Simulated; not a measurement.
# MoSe2 (1T sheet): the cost of one run

Computed with an electronic-structure code (DFT PBE, scalar-relativistic, plane waves, PAW, unless a step's input says otherwise).

1 further run of the same task is left out (set aside as unsound or not needed). Runs told in other sessions of the task aren't counted.

**1. The system as given**

It takes space group P-3m1 (No. 164, trigonal). The conventional cell has a = 3.593 Å, b = 3.593 Å, c = 18.000 Å, α = 90.00°, β = 90.00°, γ = 120.00°. Mo (site symmetry -3m) has 6 Se at 2.55 Å in its first shell of neighbours. Se (site symmetry 3m) has 3 Mo at 2.55 Å in its first shell of neighbours.

Structure file:

```
CELL_PARAMETERS angstrom
3.59296 0.00000 0.00000
-1.79648 3.11160 0.00000
0.00000 0.00000 18.00000
ATOMIC_POSITIONS crystal
Mo 0.33333 0.66667 0.50000
Se 0.66667 0.33333 0.58222
Se 0.00000 0.00000 0.41778
```

(A quick probe on a coarse mesh, which set the mesh and smearing, is not shown.)

**3. A loose first relaxation**

input.yaml reads:

```yaml
crystal:
  lattice:
    - [3.592962, 0.0, 0.0]
    - [-1.796481, 3.111596, 0.0]
    - [0.0, 0.0, 18.0]
  atoms:
    - { symbol: Mo, position: [0.33333333, 0.66666667, 0.5] }
    - { symbol: Se, position: [0.66666667, 0.33333333, 0.58221843] }
    - { symbol: Se, position: [0.0, 0.0, 0.41778157] }
  periodic: [true, true, false]
basis:
  ecutwfc: 420
kpoints:
  mp_grid: { grid: [6, 6, 1] }
hamiltonian:
  xc: pbe
scf:
  occupations: { method: gaussian, width: 0.1 }
output:
  forces: true
  stress: true
  eigenvalues: true
relax:
  adjacent_minimum: "off"
  f_tol: 0.05
  max_steps: 80
  cell: { stress_2d_tol: 0.02 }
```

Run with:

```bash
> dft run input.yaml --threads 4 --pin off --max-ram 11264MiB --backend cpu --events-out ev --progress --plain --runs-dir out
```

What time and memory should one allow on 4 threads of Intel Xeon 6975P-C (Granite Rapids), shared host?

About 7.8 s, with a peak of 0.68 GiB.
